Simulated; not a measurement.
# CH5AlO2Si: the cost of one run

Program: an electronic-structure code, Gaussian basis. Level of theory: the settings change from run to run. These are calculated values, not measurements.

### 1 The molecule

An earlier PBE0-D4 in a triple-zeta def2 set relaxation fixed the geometry.

SMILES `[OH][Al]1[CH2][SiH]1O`, 10 atoms, charge 0, spin multiplicity 1.

Atoms are counted from 1 here; the program's logs count them from 0.

Bond lengths: O1–Al2 1.690 Å, O1–H6 0.956 Å, Al2–C3 1.950 Å, Al2–Si4 2.321 Å, C3–Si4 1.896 Å, C3–H7 1.108 Å, C3–H8 1.090 Å, Si4–O5 1.652 Å, Si4–H9 1.495 Å, O5–H10 0.959 Å. Angles: Al2–O1–H6 124.3°, O1–Al2–C3 137.5°, O1–Al2–Si4 170.6°, C3–Al2–Si4 51.8°, Al2–C3–Si4 74.2°, Al2–C3–H7 95.2°, Al2–C3–H8 140.7°, Si4–C3–H7 108.0°, Si4–C3–H8 123.9°, H7–C3–H8 108.5°, Al2–Si4–C3 54.0°, Al2–Si4–O5 136.7°, Al2–Si4–H9 113.1°, C3–Si4–O5 120.8°, C3–Si4–H9 109.1°, O5–Si4–H9 108.7°, Si4–O5–H10 116.7°.

### 2 B97/ANO-RCC-VTZP

Options: charge -1, multiplicity 2, high accuracy.

in.yaml reads:

```yaml
crystal:
  periodic: [false, false, false]
  atoms:
    - {symbol: O, position_ang: [-2.993494, 0.124046, 0.507690]}
    - {symbol: Al, position_ang: [-1.340150, -0.062366, 0.211715]}
    - {symbol: C, position_ang: [0.074654, 0.911630, -0.712192]}
    - {symbol: Si, position_ang: [0.901426, -0.630368, 0.017779]}
    - {symbol: O, position_ang: [2.259815, -0.499998, 0.948561]}
    - {symbol: H, position_ang: [-3.489538, -0.393587, 1.139967]}
    - {symbol: H, position_ang: [0.143370, 1.724063, 0.038187]}
    - {symbol: H, position_ang: [0.313899, 1.324183, -1.692147]}
    - {symbol: H, position_ang: [1.164888, -1.609980, -1.080965]}
    - {symbol: H, position_ang: [3.048230, -0.938623, 0.624404]}
basis:
  gaussian: {orbitals: ANO-RCC-VTZP}
total_charge: -1
magnetization: {spin_polarized: true, initial_magnetization: 1}
hamiltonian: {xc: {name: B97}}
accuracy: high
output: {forces: true}
```

Started as:

```
> dft run in.yaml --threads 4 --pin off --events-out ev --progress --plain --max-ram 10444MiB
```

Q: Estimate wall time and peak memory on 4 threads of Intel Xeon 6975P-C, shared host.

About 3.8 min, with a peak of 3 GiB.
